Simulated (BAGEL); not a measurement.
# One shape, several levels: triplet BHSClF

Aim: a comparison of 4 runs (UHF/3-21G, ROHF/6-31G*, ROHF/def2-SVPD, UHF/def2-SVPD) of triplet BHSClF. 

Program for the calculation: BAGEL 1.2.2.

30 further runs of the same task are left out: 30 set aside as unsound or not needed.

## Step 1: The system as given

BHSClF has 5 atoms, charge 0, and is taken as a triplet. SMILES of the parent species: `FB(S)Cl`. Geometry: relaxed at PBE0-D4/def2-TZVP. This is one conformer, not always the lowest. That shape belongs to the parent species and isn't relaxed for this state.

Bond lengths: F1–B2 1.319 Å, B2–S3 1.794 Å, B2–Cl4 1.749 Å, S3–H5 1.344 Å. Angles: F1–B2–S3 121.9°, F1–B2–Cl4 118.8°, S3–B2–Cl4 119.3°, B2–S3–H5 95.1°.

## Step 2: The energy at UHF/3-21G (density fitting with qzvpp-jkfit) (run 1)

File calc.json:

```json
{ "bagel": [

{
  "title": "molecule",
  "basis": "3-21g",
  "df_basis": "qzvpp-jkfit",
  "angstrom": true,
  "geometry": [
    { "atom": "F", "xyz": [      -0.530000,      -1.166500,       0.714900 ] },
    { "atom": "B", "xyz": [      -0.425100,      -0.151000,      -0.119600 ] },
    { "atom": "S", "xyz": [       1.059600,       0.851000,      -0.211000 ] },
    { "atom": "Cl", "xyz": [      -1.776300,       0.224400,      -1.165000 ] },
    { "atom": "H", "xyz": [       1.721700,       0.168500,       0.739200 ] }
  ]
},

{
  "title": "uhf",
  "nopen": 2
},

{
  "title": "print",
  "file": "orbitals.molden",
  "orbitals": true
}

]}
```

Started as:

```
$ BAGEL_NUM_THREADS=1 BAGEL calc.json > calc.out
```

Standard output:

```text
* using 1 threads per process

  ===============================================================
  ===============================================================

  *** Geometry ***

  { "atom" : "F", "xyz" : [     -1.001555,     -2.204366,      1.350965 ] },
  { "atom" : "B", "xyz" : [     -0.803323,     -0.285349,     -0.226011 ] },
  { "atom" : "S", "xyz" : [      2.002354,      1.608157,     -0.398732 ] },
  { "atom" : "Cl", "xyz" : [     -3.356721,      0.424055,     -2.201531 ] },
  { "atom" : "H", "xyz" : [      3.253541,      0.318419,      1.396886 ] },

  Number of auxiliary basis functions:      426

  Since a DF basis is specified, we compute 2- and 3-index integrals:
    o Being stored without compression. Storage requirement is 0.007 GB

  Number of basis functions:       46
  Number of electrons      :       48

    * METHOD: MOLECULE                             0.13

  *** Open-shell HF ***

  === Nuclear Repulsion ===
   184.4371123517

      * DIIS with orbital gradients will be used.

  === UHF iteration (3-21g) ===
      0       -976.65635701          0.04478978           0.07
      1       -976.75600455          0.02524080           0.07
      2       -976.77508587          0.01397973           0.07
[... 16 lines of this table left out ...]
     19       -976.78318577          0.00000001           0.07
    * SCF iteration converged.

    * S^2 (UHF) is 2.0149

    * Permanent dipole moment:
           (   -2.473071,    -0.859512,    -0.557566) a.u.

    * METHOD: UHF                                  1.50

    * METHOD: PRINT                                0.00

  ===============================================================
```

Wall time 1.9 s (1 thread of Arm Neoverse V2, shared host).

## Step 3: The energy at ROHF/6-31G(d) (density fitting with qzvpp-jkfit, spherical functions) (run 2)

File job.json:

```json
{ "bagel" : [

{
  "title" : "molecule",
  "basis" : "6-31gs.json",
  "df_basis" : "qzvpp-jkfit",
  "angstrom" : "true",
  "geometry" : [
    { "atom" : "F", "xyz" : [      -0.530000,      -1.166500,       0.714900 ] },
    { "atom" : "B", "xyz" : [      -0.425100,      -0.151000,      -0.119600 ] },
    { "atom" : "S", "xyz" : [       1.059600,       0.851000,      -0.211000 ] },
    { "atom" : "Cl", "xyz" : [      -1.776300,       0.224400,      -1.165000 ] },
    { "atom" : "H", "xyz" : [       1.721700,       0.168500,       0.739200 ] }
  ]
},

{ "title" : "rohf", "nopen" : 2 },

{ "title" : "print", "file" : "orbitals.molden", "orbitals" : "true" }

]}
```

The basis set 6-31G* is read from a file made from the Basis Set Exchange's data (not shown).

Started as:

```
$ BAGEL_NUM_THREADS=1 BAGEL job.json > job.out
```

Standard output:

```text
* using 1 threads per process

  ===============================================================
  ===============================================================

  *** Geometry ***

  { "atom" : "F", "xyz" : [     -1.001555,     -2.204366,      1.350965 ] },
  { "atom" : "B", "xyz" : [     -0.803323,     -0.285349,     -0.226011 ] },
  { "atom" : "S", "xyz" : [      2.002354,      1.608157,     -0.398732 ] },
  { "atom" : "Cl", "xyz" : [     -3.356721,      0.424055,     -2.201531 ] },
  { "atom" : "H", "xyz" : [      3.253541,      0.318419,      1.396886 ] },

  Number of auxiliary basis functions:      426

  Since a DF basis is specified, we compute 2- and 3-index integrals:
    o Being stored without compression. Storage requirement is 0.015 GB

  Number of basis functions:       66
  Number of electrons      :       48

    * METHOD: MOLECULE                             0.17

  *** Open-shell HF ***

  === Nuclear Repulsion ===
   184.4371123517

      * DIIS with orbital gradients will be used.

  === ROHF iteration (6-31gs.json) ===
      0       -981.44110414          0.03756015           0.11
      1       -981.56039943          0.02170009           0.11
      2       -981.58745142          0.01269431           0.11
[... 14 lines of this table left out ...]
     17       -981.60098259          0.00000001           0.11
    * SCF iteration converged.

    * S^2 (ROHF) is 2.0000

    * Permanent dipole moment:
           (   -2.309503,    -0.891651,    -0.442560) a.u.

    * METHOD: ROHF                                 2.10

    * METHOD: PRINT                                0.01

  ===============================================================
```

It took 2.5 s on 1 thread of Arm Neoverse V2, shared host.

Run 3 isn't shown in full; the table further down has it.

## Step 4: The energy at UHF/def2-SVPD (density fitting with qzvpp-jkfit) (run 4)

File input.json:

```json
{ "bagel": [

{
  "title": "molecule",
  "basis": "def2-svpd.json",
  "df_basis": "qzvpp-jkfit",
  "angstrom": true,
  "geometry": [
    { "atom": "F", "xyz": [      -0.530000,      -1.166500,       0.714900 ] },
    { "atom": "B", "xyz": [      -0.425100,      -0.151000,      -0.119600 ] },
    { "atom": "S", "xyz": [       1.059600,       0.851000,      -0.211000 ] },
    { "atom": "Cl", "xyz": [      -1.776300,       0.224400,      -1.165000 ] },
    { "atom": "H", "xyz": [       1.721700,       0.168500,       0.739200 ] }
  ]
},

{ "title": "uhf", "nopen": 2 },

{ "title": "print", "file": "orbitals.molden", "orbitals": true }

]}
```

The basis set def2-SVPD is read from a file made from the Basis Set Exchange's data (not shown).

Started as:

```
$ BAGEL_NUM_THREADS=1 BAGEL input.json > input.out
```

Standard output:

```text
* using 1 threads per process

  ===============================================================
  ===============================================================

  *** Geometry ***

  { "atom" : "F", "xyz" : [     -1.001555,     -2.204366,      1.350965 ] },
  { "atom" : "B", "xyz" : [     -0.803323,     -0.285349,     -0.226011 ] },
  { "atom" : "S", "xyz" : [      2.002354,      1.608157,     -0.398732 ] },
  { "atom" : "Cl", "xyz" : [     -3.356721,      0.424055,     -2.201531 ] },
  { "atom" : "H", "xyz" : [      3.253541,      0.318419,      1.396886 ] },

  Number of auxiliary basis functions:      426

  Since a DF basis is specified, we compute 2- and 3-index integrals:
    o Being stored without compression. Storage requirement is 0.038 GB

  Number of basis functions:      105
  Number of electrons      :       48

    * METHOD: MOLECULE                             0.20

  *** Open-shell HF ***

  === Nuclear Repulsion ===
   184.4371123517

      * DIIS with orbital gradients will be used.

  === UHF iteration (def2-svpd.json) ===
      0       -981.05087021          0.03663917           0.19
      1       -981.22137328          0.02622547           0.19
      2       -981.28033672          0.01488350           0.20
[... 14 lines of this table left out ...]
     17       -981.31507380          0.00000001           0.19
    * SCF iteration converged.

    * S^2 (UHF) is 2.0230

    * Permanent dipole moment:
           (   -2.010531,    -0.765135,    -0.395110) a.u.

    * METHOD: UHF                                  3.64

    * METHOD: PRINT                                0.02

  ===============================================================
```

Run time: 4.2 s. Hardware: 1 thread of Arm Neoverse V2, shared host; peak memory 0.12 GiB.

## Step 5: The series

```
run                                                                level  energy (Eh)  dipole moment (D)   ⟨S²⟩  wall time
  1                         UHF/3-21G (density fitting with qzvpp-jkfit)  -976.783186               6.80  2.015      1.9 s
  2  ROHF/6-31G* (density fitting with qzvpp-jkfit, spherical functions)  -981.600983               6.39  2.000      2.5 s
  3                    ROHF/def2-SVPD (density fitting with qzvpp-jkfit)  -981.306671               5.51  2.000      4.8 s
  4                     UHF/def2-SVPD (density fitting with qzvpp-jkfit)  -981.315074               5.56  2.023      4.2 s
```

## Step 6: Outcome

| quantity | value |
| --- | --- |
| run 4: total energy | -981.31507 Eh |
| run 4: dipole moment | 5.56 D |
| run 4: ⟨S²⟩ | 2.023 |

In words: The dipole moment (its size) runs from 5.51 D (ROHF/def2-SVPD) to 6.80 D (UHF/3-21G). The two ends differ in method and basis. All runs together took 13 s, the longest 4.8 s.
